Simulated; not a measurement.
# BSe3: a trial structure relaxed, part 3 of 3

Where does BSe3 go from the start given, anti-K3N type (P6_3/mcm, No. 193)?

DFT PBE, scalar-relativistic, plane waves, PAW. The steps go on from the part before.

### 5 The relaxation

input.yaml reads:

```yaml
crystal:
  lattice:
    - [5.2439887121, 0.0, 0.0]
    - [-2.621994356, 4.5414274418, 0.0]
    - [0.0, 0.0, 6.1274774843]
  atoms:
    - { symbol: B, position: [0.0, 0.0, 0.0] }
    - { symbol: B, position: [0.0, 0.0, 0.5] }
    - { symbol: Se, position: [0.3224195488, 0.0, 0.25] }
    - { symbol: Se, position: [0.3224195488, 0.3224195488, 0.75] }
    - { symbol: Se, position: [0.0, 0.3224195488, 0.25] }
    - { symbol: Se, position: [0.6775804512, 0.0, 0.75] }
    - { symbol: Se, position: [0.6775804512, 0.6775804512, 0.25] }
    - { symbol: Se, position: [0.0, 0.6775804512, 0.75] }
basis:
  ecutwfc: 420
kpoints:
  mp_grid: { grid: [12, 12, 6] }
hamiltonian:
  xc: pbe
scf:
  occupations: { method: gaussian, width: 0.1 }
output:
  forces: true
  stress: true
  eigenvalues: true
  write_density: true
  write_potential: true
  elf: true
  volumetric_format: npy
relax:
  adjacent_minimum: "off"
  f_tol: 0.01
  max_steps: 80
  cell: { stress_tol: 0.05 }
```

Started as:

```
> dft run input.yaml --threads 1 --pin off --max-ram 2560MiB --backend cpu --events-out ev --progress --plain --runs-dir out
```

The log of the run:

```text
Warning: RAYON_NUM_THREADS=1 ignored (pool sized by the plan → 1); use --threads N
Engine: dft, x86_64-unknown-linux-gnu
Pseudopotentials: kind: paw
Pseudopotential: B, paw, valence charge 3, recommended cutoff 420 eV (normal), B.paw
Pseudopotential: Se, paw, valence charge 16, recommended cutoff 420 eV (normal), Se.paw
Functional definition: PBE
  parameter kappa = 0.804
  parameter beta = 0.06672455060314922
  exchange = pbe_x(kappa = kappa, mu = beta*pi^2/3)
  correlation = pbe_c(beta = beta)
Crystal: 8 atoms, lattice volume = 145.927 Å³
Basis set: ecut = 420 eV, 2883 PW (Γ), exchange–correlation on 72×72×90 points (8 copies of the dense FFT grid, shifted against one another)
Bands: 62, of which v1, the nominal top of the filled ones, is band 51 counted from 1 (50 counted from 0)
Symmetry: 24 space group operations
Space group: P63/mcm (ITA 193), of the structure as read, at distance tolerance 5.3e-5 Å
k-points: 76 of 864
Non-local potential: B, projectors of the file, l = 0: 2, l = 1: 2, l = 2: 1
Non-local potential: Se, projectors of the file, l = 0: 2, l = 1: 2, l = 2: 3, l = 3: 1
PAW form: soft (Blöchl's): semilocal exchange-correlation on the pseudo side does not see the compensation charge
PAW one-centre angular grid: B, 110 points (default); XC on 64 Gauss nodes
PAW one-centre angular grid: Se, 590 points (default); XC on 64 Gauss nodes
Initial density: superposition of atomic densities (neutral atoms: chi_scale 0, normalization atom), corrected by the library's trained network
Initial wavefunctions: pseudopotential atomic-orbital guess
Functional: x = pbe(κ = 0.804, μ = 0.2195149727645171), c = pbe(β = 0.06672455060314922)
SCF iter   1: F=—  HF=-33121.719061 eV  |F-HF|=—  |Δ(HF+E_count)|=         —  Δρ=2.19e-3  dr2=4.99e-3  ethr=1.77e-3  ⟨swp⟩=5.9  Hψ=16632  notcnv=0  defer=19
preconditioner: auto → Kerker (q_TF=auto, 2.570 Å⁻¹)  [metal: Δε(μ)=0.002 eV  Ē_g=9.864 eV  σ=0.100 eV  W_gap=0.01  n_scr=40 (ndim 8)  ℏωp=19.9 eV  f_vac=0.006  D(μ)=3.84/eV (n_scr^D=22)]
SCF iter   2: F=—  HF=-33121.716902 eV  |F-HF|=—  |Δ(HF+E_count)|=   2.16e-3  Δρ=1.31e-3  dr2=1.57e-3  ethr=4.89e-6  ⟨swp⟩=2.0  Hψ=5939  notcnv=0  defer=41
SCF iter   3: F=—  HF=-33121.717717 eV  |F-HF|=—  |Δ(HF+E_count)|=   8.15e-4  Δρ=3.10e-4  dr2=1.98e-4  ethr=1.54e-6  ⟨swp⟩=2.0  Hψ=5907  notcnv=0  defer=41
SCF iter   4: F=—  HF=-33121.717714 eV  |F-HF|=—  |Δ(HF+E_count)|=   2.75e-6  Δρ=1.19e-4  dr2=2.38e-5  ethr=1.94e-7  ⟨swp⟩=2.5  Hψ=8267  notcnv=0  defer=41
SCF iter   5: F=—  HF=-33121.717726 eV  |F-HF|=—  |Δ(HF+E_count)|=   1.16e-5  Δρ=5.96e-5  dr2=6.41e-6  ethr=2.33e-8  ⟨swp⟩=2.0  Hψ=8227  notcnv=0  defer=41
SCF iter   6: F=—  HF=-33121.717728 eV  |F-HF|=—  |Δ(HF+E_count)|=   2.28e-6  Δρ=1.52e-5  dr2=5.23e-7  ethr=6.29e-9  ⟨swp⟩=3.0  Hψ=8598  notcnv=0  defer=41
SCF iter   7: F=-33121.717728 eV  HF=-33121.717728 eV  |F-HF|=4.14e-8  |Δ(HF+E_count)|=   4.27e-8  Δρ=4.04e-6  dr2=7.70e-8  ethr=9.80e-11  ⟨swp⟩=11.3  Hψ=29820  notcnv=0
SCF 1 converged in 7 iterations: F = -33121.717728 eV  dr2 = 7.70e-8
relax step   1: F+E_penalty+E_count = -33121.71772800 eV  Δ(F+E_penalty+E_count) = +0.000e0 eV  max|allowed force component| = 1.156e-2 eV/Å  Δτ_max = 0.0000 Å  P = -0.016 GPa  Ω = 145.927 Å³  (7 SCF iters, dr2 threshold 1.00e-7 eV, accepted)
Crystal: 8 atoms, lattice volume = 145.586 Å³
Basis set: ecut = 420 eV, 2859 PW (Γ), exchange–correlation on 72×72×90 points (8 copies of the dense FFT grid, shifted against one another)
Initial density: handed on by an earlier stage of this run
Initial wavefunctions: those handed on with the density
iter 1 solved again at ethr=1.77e-7 eV; its pass at ethr=3.10e-3 eV (dr2=1.81e-4 eV) is discarded
SCF iter   1: F=—  HF=-33121.717529 eV  |F-HF|=—  |Δ(HF+E_count)|=         —  Δρ=2.92e-4  dr2=2.09e-4  ethr=1.77e-7  ⟨swp⟩=2.0  Hψ=19543  notcnv=0
preconditioner: auto → Kerker (q_TF=auto, 2.571 Å⁻¹)  [metal: Δε(μ)=0.005 eV  Ē_g=9.866 eV  σ=0.100 eV  W_gap=0.03  n_scr=40 (ndim 8)  ℏωp=19.9 eV  f_vac=0.006  D(μ)=3.92/eV (n_scr^D=22)]
SCF iter   2: F=—  HF=-33121.717493 eV  |F-HF|=—  |Δ(HF+E_count)|=   3.67e-5  Δρ=1.62e-4  dr2=6.11e-5  ethr=1.77e-7  ⟨swp⟩=1.4  Hψ=4789  notcnv=0
SCF iter   3: F=—  HF=-33121.717485 eV  |F-HF|=—  |Δ(HF+E_count)|=   7.24e-6  Δρ=3.79e-5  dr2=3.94e-6  ethr=5.99e-8  ⟨swp⟩=2.1  Hψ=5720  notcnv=0
SCF iter   4: F=—  HF=-33121.717483 eV  |F-HF|=—  |Δ(HF+E_count)|=   2.39e-6  Δρ=1.71e-5  dr2=5.39e-7  ethr=3.86e-9  ⟨swp⟩=2.0  Hψ=8591  notcnv=0
SCF iter   5: F=—  HF=-33121.717483 eV  |F-HF|=—  |Δ(HF+E_count)|=   8.71e-8  Δρ=7.53e-6  dr2=6.72e-8  ethr=5.28e-10  ⟨swp⟩=2.0  Hψ=8586  notcnv=0
SCF iter   6: F=-33121.717483 eV  HF=-33121.717483 eV  |F-HF|=5.89e-10  |Δ(HF+E_count)|=   3.05e-8  Δρ=1.35e-6  dr2=3.02e-9  ethr=5.27e-11  ⟨swp⟩=7.0  Hψ=24646  notcnv=0
SCF 2 converged in 6 iterations: F = -33121.717483 eV  dr2 = 3.02e-9
relax step   2: F+E_penalty+E_count = -33121.71748298 eV  Δ(F+E_penalty+E_count) = +2.450e-4 eV  max|allowed force component| = 1.695e-2 eV/Å  Δτ_max = 0.0033 Å  P = +0.012 GPa  Ω = 145.586 Å³  energy of the carried Pulay correction = +7.966e-5 eV  (6 SCF iters, dr2 threshold 5.37e-8 eV, rejected (line search))
Crystal: 8 atoms, lattice volume = 145.750 Å³
iter 1 solved again at ethr=6.46e-8 eV; its pass at ethr=3.10e-3 eV (dr2=6.59e-5 eV) is discarded
SCF iter   1: F=—  HF=-33121.717886 eV  |F-HF|=—  |Δ(HF+E_count)|=         —  Δρ=1.78e-4  dr2=7.74e-5  ethr=6.46e-8  ⟨swp⟩=2.5  Hψ=19390  notcnv=0
preconditioner: auto → Kerker (q_TF=auto, 2.571 Å⁻¹)  [metal: Δε(μ)=0.002 eV  Ē_g=9.865 eV  σ=0.100 eV  W_gap=0.01  n_scr=40 (ndim 8)  ℏωp=19.9 eV  f_vac=0.007  D(μ)=3.87/eV (n_scr^D=22)]
SCF iter   2: F=—  HF=-33121.717881 eV  |F-HF|=—  |Δ(HF+E_count)|=   5.22e-6  Δρ=9.86e-5  dr2=2.22e-5  ethr=6.46e-8  ⟨swp⟩=1.4  Hψ=4806  notcnv=0
SCF iter   3: F=—  HF=-33121.717874 eV  |F-HF|=—  |Δ(HF+E_count)|=   6.50e-6  Δρ=2.40e-5  dr2=1.52e-6  ethr=2.18e-8  ⟨swp⟩=2.1  Hψ=5737  notcnv=0
SCF iter   4: F=—  HF=-33121.717875 eV  |F-HF|=—  |Δ(HF+E_count)|=   5.49e-7  Δρ=1.04e-5  dr2=1.99e-7  ethr=1.49e-9  ⟨swp⟩=2.0  Hψ=8591  notcnv=0
SCF iter   5: F=—  HF=-33121.717875 eV  |F-HF|=—  |Δ(HF+E_count)|=   3.81e-8  Δρ=4.59e-6  dr2=2.48e-8  ethr=1.96e-10  ⟨swp⟩=2.0  Hψ=8583  notcnv=0
SCF iter   6: F=—  HF=-33121.717875 eV  |F-HF|=—  |Δ(HF+E_count)|=   1.02e-8  Δρ=8.38e-7  dr2=1.14e-9  ethr=2.43e-11  ⟨swp⟩=2.0  Hψ=6246  notcnv=0
SCF iter   7: F=-33121.717875 eV  HF=-33121.717875 eV  |F-HF|=7.28e-12  |Δ(HF+E_count)|=  4.66e-10  Δρ=1.70e-7  dr2=4.86e-11  ethr=1.00e-12  ⟨swp⟩=4.5  Hψ=23522  notcnv=0
SCF 3 converged in 7 iterations: F = -33121.717875 eV  dr2 = 4.86e-11
relax step   3: F+E_penalty+E_count = -33121.71787487 eV  Δ(F+E_penalty+E_count) = -1.469e-4 eV  max|allowed force component| = 1.379e-3 eV/Å  Δτ_max = 0.0015 Å  P = +0.010 GPa  Ω = 145.750 Å³  energy of the carried Pulay correction = +4.142e-5 eV  (7 SCF iters, accepted)
Initial wavefunctions: pseudopotential atomic-orbital guess (no wavefunctions were taken with the density)
iter 1 solved again at ethr=1.82e-7 eV; its pass at ethr=3.10e-3 eV (dr2=1.85e-4 eV) is discarded
SCF iter   1: F=—  HF=-33121.717819 eV  |F-HF|=—  |Δ(HF+E_count)|=         —  Δρ=1.55e-6  dr2=5.86e-10  ethr=1.82e-7  ⟨swp⟩=2.8  Hψ=25746  notcnv=0
eigensolver tolerance schedule: the retry pair's looser diagonalisation over-reported the residual by 315868.28 of it (diagonalisation noise at an unbounded share of the residual, at the tolerance the schedule requests for it); recorded, not acted on — ethr = c·dr2/N_el stays at c = 1.0e-1
preconditioner: auto → Kerker (q_TF=auto, 2.571 Å⁻¹)  [metal: Δε(μ)=0.003 eV  Ē_g=9.864 eV  σ=0.100 eV  W_gap=0.02  n_scr=40 (ndim 8)  ℏωp=19.9 eV  f_vac=0.007  D(μ)=3.87/eV (n_scr^D=22)]
SCF iter   2: F=—  HF=-33121.717827 eV  |F-HF|=—  |Δ(HF+E_count)|=   8.25e-6  Δρ=8.69e-7  dr2=2.08e-10  ethr=1.00e-12  ⟨swp⟩=3.2  Hψ=12445  notcnv=0
SCF iter   3: F=-33121.717827 eV  HF=-33121.717827 eV  |F-HF|=3.64e-11  |Δ(HF+E_count)|=  6.84e-10  Δρ=2.97e-7  dr2=4.77e-11  ethr=1.00e-12  ⟨swp⟩=7.2  Hψ=23300  notcnv=0
SCF 4 converged in 3 iterations: F = -33121.717827 eV  dr2 = 4.77e-11
relax step   4: F+E_penalty+E_count = -33121.71782705 eV  Δ(F+E_penalty+E_count) = +4.782e-5 eV  max|allowed force component| = 1.384e-3 eV/Å  Δτ_max = 0.0000 Å  P = +0.010 GPa  Ω = 145.750 Å³  stress off target by 1.30e-2 GPa  SCF on the basis re-selected at this cell (its energy is not comparable with the rows above)  (3 SCF iters)
basis re-selected at this cell: Δ(F+E_penalty+E_count) = +4.782e-5 eV, ΔP = -0.000 GPa vs the last step (what re-selecting the basis moved, of the pressure what is left beyond the Pulay correction that the steps carried, after the strain that the cell walked since its last selection, with what the two solves' SCF thresholds leave and, on support functions, any second-order correction that the steps lacked; it is no measure of the basis error at this ecutwfc). This SCF's stress stands 1.30e-2 GPa from its target on what of the cell is left free (relax.cell.stress_tol is 5.00e-2 GPa) and its largest allowed force component is 1.38e-3 eV/Å (relax.f_tol is 1.00e-2 eV/Å): within both
SCF converged after 3 iterations
Free energy (F): -33121.717827 eV
Harris-Foulkes:  -33121.717827 eV  (|F-HF|=3.64e-11)
Internal energy: -33121.698479 eV  (E = F + TS)
E sigma→0 (E₀):  -33121.708153 eV
Entropy (-TS):   -0.019348 eV (-2.419 meV/atom)
Fermi energy:    9.993379 eV
--- Per-component energies (eV) ---
  E_band       = -2135.145272
  E_kinetic    = 792.987993
  E_local      = -13458.152348  (includes V_loc(G=0)·N_el)
  E_nonlocal   = -3543.842226
  E_hartree    = 6716.579195
  E_xc         = -684.603419
  E_vxc        = -659.239979  (∫ρ·V_xc dr)
  E_paw        = -11628.652128  (= ΣΔE_a)
  E_vpaw       = 1299.945797  (= ΣTr[D̂ρ^β])
  E_aug_tail   = -0.003558  (compensation charges beyond the density's cutoff)
  E_ewald      = -11316.011988
  E_smearing   = -0.019348  (= −TS)
  E_closure    = 0.000000  (closes the sum)
  Σ components = -33121.717827   (vs F -33121.717827, Δ=0.00e0)
--- Forces (eV/Å), atoms counted from 1 ---
  atom   1  B      0.00000000    -0.00000000     0.00000000
  atom   2  B      0.00000000     0.00000000    -0.00000000
  atom   3  Se     0.00138396    -0.00000000    -0.00000000
  atom   4  Se     0.00069198     0.00119855     0.00000000
  atom   5  Se    -0.00069198     0.00119855     0.00000000
  atom   6  Se    -0.00138396     0.00000000     0.00000000
  atom   7  Se    -0.00069198    -0.00119855    -0.00000000
  atom   8  Se     0.00069198    -0.00119855    -0.00000000
  max |Σ_I F_I| component: 1.63e-17 eV/Å
--- Stress (GPa, compression-positive) ---
        0.008914       0.000000       0.000000
        0.000000       0.008914      -0.000000
        0.000000      -0.000000       0.012990
  P = ⅓ Tr σ = 0.0103 GPa (0.103 kbar)
--- Band table (eV; the first three rows and the last of 76) ---
  k-point 0: bands = ["-38.1776", "-38.1776", "-38.1775", "-38.1775", "-38.1747", "-38.1745", "-38.1706", "-38.1706", "-38.1705", "-38.1705", "-38.1680", "-38.1678", "-38.1174", "-38.1155", "-38.1136", "-38.1136", "-38.1135", "-38.1135", "-38.0995", "-38.0983", "-38.0983", "-38.0979", "-38.0977", "-38.0977", "-38.0874", "-38.0860", "-38.0801", "-38.0801", "-38.0799", "-38.0799", "-6.1831", "-4.6569", "-2.2283", "-2.2283", "-1.7396", "-1.7396", "1.2219", "2.3157", "4.0578", "5.3707", "5.3707", "5.7413", "5.7413", "6.0040", "6.0276", "6.0276", "7.2870", "7.6750", "8.7233", "8.7233", "9.5777", "12.1008", "12.1008", "12.2659", "12.2659", "12.6687", "14.7122", "15.5818", "15.5818", "15.7485", "16.0160", "16.0160"]
  k-point 1: bands = ["-38.1776", "-38.1776", "-38.1775", "-38.1775", "-38.1747", "-38.1745", "-38.1706", "-38.1706", "-38.1705", "-38.1705", "-38.1680", "-38.1679", "-38.1173", "-38.1157", "-38.1136", "-38.1136", "-38.1135", "-38.1135", "-38.0994", "-38.0983", "-38.0983", "-38.0980", "-38.0977", "-38.0977", "-38.0873", "-38.0861", "-38.0801", "-38.0801", "-38.0799", "-38.0799", "-6.1080", "-4.8043", "-2.1948", "-2.1948", "-1.7706", "-1.7706", "1.5161", "2.3736", "3.9568", "5.2299", "5.2299", "5.2347", "5.2347", "6.0725", "6.7810", "6.7810", "6.9620", "7.1759", "8.9070", "8.9070", "9.8715", "12.0633", "12.0633", "12.2677", "12.2677", "13.4116", "14.2634", "15.0031", "15.0031", "15.6061", "15.6061", "16.0661"]
  k-point 2: bands = ["-38.1776", "-38.1776", "-38.1775", "-38.1775", "-38.1746", "-38.1745", "-38.1706", "-38.1706", "-38.1706", "-38.1706", "-38.1680", "-38.1679", "-38.1169", "-38.1160", "-38.1136", "-38.1136", "-38.1136", "-38.1136", "-38.0991", "-38.0983", "-38.0982", "-38.0982", "-38.0979", "-38.0979", "-38.0870", "-38.0863", "-38.0800", "-38.0800", "-38.0799", "-38.0799", "-5.8898", "-5.1559", "-2.1031", "-2.1031", "-1.8571", "-1.8571", "2.2147", "2.5238", "3.8233", "4.8822", "4.8822", "4.9759", "4.9759", "5.5790", "6.2690", "6.8977", "7.7954", "7.7954", "9.1140", "9.1140", "10.6610", "12.0154", "12.0154", "12.2478", "12.2478", "12.9923", "14.2219", "14.2219", "14.7413", "14.7413", "15.1629", "16.9615"]
  k-point 75: bands = ["-38.1805", "-38.1805", "-38.1766", "-38.1766", "-38.1766", "-38.1766", "-38.1698", "-38.1698", "-38.1698", "-38.1698", "-38.1657", "-38.1657", "-38.1166", "-38.1166", "-38.1134", "-38.1134", "-38.1134", "-38.1134", "-38.0989", "-38.0989", "-38.0989", "-38.0989", "-38.0971", "-38.0971", "-38.0828", "-38.0828", "-38.0817", "-38.0817", "-38.0817", "-38.0817", "-4.5482", "-4.5482", "-3.1334", "-3.1334", "-3.1334", "-3.1334", "3.4681", "3.4681", "5.3677", "5.3677", "5.3677", "5.3677", "5.3871", "5.3871", "7.4637", "7.4637", "7.4637", "7.4637", "10.0502", "10.0502", "10.0502", "10.0502", "11.0996", "11.0996", "12.6230", "12.6230", "14.9153", "14.9153", "14.9153", "14.9153", "15.1564", "15.1564"]
--- Relaxed structure (3 steps of the walk, 2 accepted, 1 SCFs on fresh bases) ---
  F+E_penalty+E_count = -33121.71782705 eV   max|allowed force component| = 1.384e-3 eV/Å   (the final SCF, on the basis selected at the relaxed cell)
  cell:  # Å, volume = 145.7496 Å³
    - [5.243145382709672, -2.88628397634506e-11, -5.754993946583345e-34]
    - [-2.62157269132984, 4.540697097176089, 2.8774969732642363e-34]
    - [-6.724575083228201e-34, 0.0, 6.121992471891592]
  atoms:
    - { symbol: B, position: [-2.4858763920249707e-20, -2.3873598915301414e-20, 1.4426356589368106e-36] }
    - { symbol: B, position: [-2.485876392024971e-20, -2.3873598915301414e-20, 0.49999999999999994] }
    - { symbol: Se, position: [0.3227149190461346, 2.991876328790572e-21, 0.24999999999999997] }
    - { symbol: Se, position: [0.3227149190461347, 0.3227149190461347, 0.7499999999999999] }
    - { symbol: Se, position: [3.206364973888199e-35, 0.32271491904613464, 0.24999999999999997] }
    - { symbol: Se, position: [0.6772850809538652, -5.0739074597069454e-20, 0.7499999999999999] }
    - { symbol: Se, position: [0.6772850809538653, 0.6772850809538654, 0.24999999999999997] }
    - { symbol: Se, position: [9.619094921664597e-35, 0.6772850809538653, 0.7499999999999999] }
```

Run time: 83 s. Hardware: 1 thread of Intel Xeon 6975P-C (Granite Rapids), shared host; peak memory 0.78 GiB.

Relaxation path:

```csv
step,energy from step 1 (eV/cell),largest force component (eV/Å),pressure (GPa),volume (Å³)
1,0.0000,0.0116,-0.02,145.93
2,0.0002,0.0169,0.01,145.59
3,-0.0001,0.0014,0.01,145.75
4,-0.0001,0.0014,0.01,145.75
```

Step 1 is the start. Step 4 repeats the geometry before it on a plane-wave basis chosen anew for that cell, so its energy need not be comparable with the rows above. Step 2 was tried and not accepted.

|  | before | after | change |
| --- | --- | --- | --- |
| a (Å) | 5.244 | 5.243 | 0.0 % |
| b (Å) | 5.244 | 5.243 | 0.0 % |
| c (Å) | 6.127 | 6.122 | -0.1 % |
| volume (Å³/atom) | 18.24 | 18.22 | -0.1 % |
| shortest distance (Å) | 2.282 | 2.282 | 0.0 % |
| space group (0.01 Å) | P6_3/mcm | P6_3/mcm | same |

The run keeps the 24 symmetry operations of the start, so it could not have lowered the symmetry.

Density in a lattice plane of the grid's cell (edges 5.24 and 6.12 Å, at 0.000 of the third edge), which holds B and Se.

Ten even steps from '0' (0.06 e/Å³) to '9' (36.18 e/Å³):
```
00000000000000000000
00000000000000000000
00000000000000000000
00000000000014410000
00000000000039930000
00000000000014410000
00000000000000000000
00000000000000000000
00000000000000000000
00000000000000000000
00000000000000000000
00000000000000000000
00000000000000000000
00000144100000000000
00000399300000000000
00000144100000000000
00000000000000000000
00000000000000000000
00000000000000000000
00000000000000000000
```
Columns run along the first of these edges and rows up along the second, over one cell in 20 and 20 even steps from the bottom left corner. Atoms in the plane (fractional): B at (1.00, 0.00), B at (1.00, 0.50), Se at (0.32, 0.25), Se at (0.68, 0.75).

ELF in the same plane.

Values, 12 rows by 10 columns:
```
0.37 0.57 0.31 0.07 0.06 0.42 0.73 0.76 0.74 0.70
0.36 0.35 0.24 0.12 0.17 0.72 0.77 0.66 0.77 0.54
0.11 0.18 0.22 0.15 0.24 0.76 0.51 0.16 0.61 0.36
0.35 0.35 0.24 0.12 0.17 0.71 0.76 0.65 0.76 0.53
0.38 0.58 0.31 0.06 0.06 0.42 0.74 0.77 0.75 0.71
0.01 0.40 0.45 0.24 0.17 0.08 0.17 0.24 0.45 0.40
0.38 0.71 0.75 0.77 0.74 0.42 0.06 0.06 0.31 0.58
0.35 0.53 0.76 0.65 0.76 0.71 0.17 0.12 0.24 0.35
0.11 0.36 0.61 0.16 0.51 0.76 0.24 0.15 0.22 0.18
0.36 0.54 0.77 0.66 0.77 0.72 0.17 0.12 0.24 0.35
0.37 0.70 0.74 0.76 0.73 0.42 0.06 0.07 0.31 0.57
0.02 0.38 0.44 0.22 0.14 0.07 0.14 0.22 0.44 0.38
```
Columns run along the first of these edges and rows up along the second, over one cell in 10 and 12 even steps from the bottom left corner. Atoms in the plane (fractional): B at (1.00, 0.00), B at (1.00, 0.50), Se at (0.32, 0.25), Se at (0.68, 0.75).

Both are smooth fields of the valence electrons: close to the nuclei they are not physical.

Outside the cores ELF peaks at 0.82 on the Se–B line, 0.8 Å from Se; 0.82 beside Se, off the lines to its neighbours, 0.8 Å from Se.

### 6 Results

What follows sums up all 3 parts. Changes of volume or cell count from the first structure of part 1.

Formation energies count from the elements, computed with the same settings in runs not shown here.

| quantity | value |
| --- | --- |
| cell | a = 5.243 Å, b = 5.243 Å, c = 6.122 Å, α = 90.00°, β = 90.00°, γ = 120.00° |
| space group | P6_3/mcm (No. 193) |
| volume | 18.22 Å³/atom |
| gap on the mesh | none (metal) |
| formation energy from the elements | +0.574 eV/atom |

**Reading.** The space group stayed P6_3/mcm, and from the first guess the volume went from 28.58 to 18.22 Å³/atom. The formation energy of +0.57 eV/atom is positive, so the elements lie lower than this structure; another structure of the compound can lie lower. The final runs have no spin polarisation, so no magnetic state was tried and one may lie lower.
